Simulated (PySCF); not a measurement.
# C3H6OSi: the cost of one run

Computed with PySCF 2.14.0, with density-fitted response routines of our own, on a single molecule in the gas phase. Atoms count from 0, in the outputs and in this text.

### Step 1. The molecule as given

11 atoms, charge 0, multiplicity 1; geometry from: GFN2-xTB. The atoms were then displaced at random by about 0.01 Å, so the start is not that level's minimum.

Bonds of the start (Å): C0–C1 1.51, C1–C2 1.34, C2–O3 1.35, O3–Si4 1.68, Si4–C1 1.89, C0–H5 1.11, C0–H6 1.09, C0–H7 1.06, C2–H8 1.07, Si4–H9 1.44, Si4–H10 1.47.

### Step 2. Optimising the geometry at PBE0-D3(BJ)/def2-SVP

Job settings and geometry (Å):

```
{"job": {"xc": "PBE0", "basis": "def2-SVP", "d3": "d3bj", "grid": 1, "shake": 0.01, "kind": "geom"}, "charge": 0, "multiplicity": 1}
C      1.675470     0.109410    -0.185830
C      0.186730    -0.088200    -0.055450
C     -0.579990    -1.166410    -0.276010
O     -1.843950    -0.808900     0.013400
Si    -1.435260     0.766470     0.410560
H      1.854120     0.929800    -0.915090
H      2.096160     0.437290     0.763440
H      2.161120    -0.773330    -0.526840
H     -0.374600    -2.169260    -0.569860
H     -2.009490     1.714150    -0.512030
H     -1.692210     1.023150     1.838050
```

Command:

```bash
OMP_NUM_THREADS=1 python probes_run.py task.json out
```

This one command runs all jobs of the session in turn.

Q: Estimate the wall time and peak memory of this first job on 1 thread of Arm Neoverse V1, shared host.

About 23 s, with a peak of 0.43 GiB.
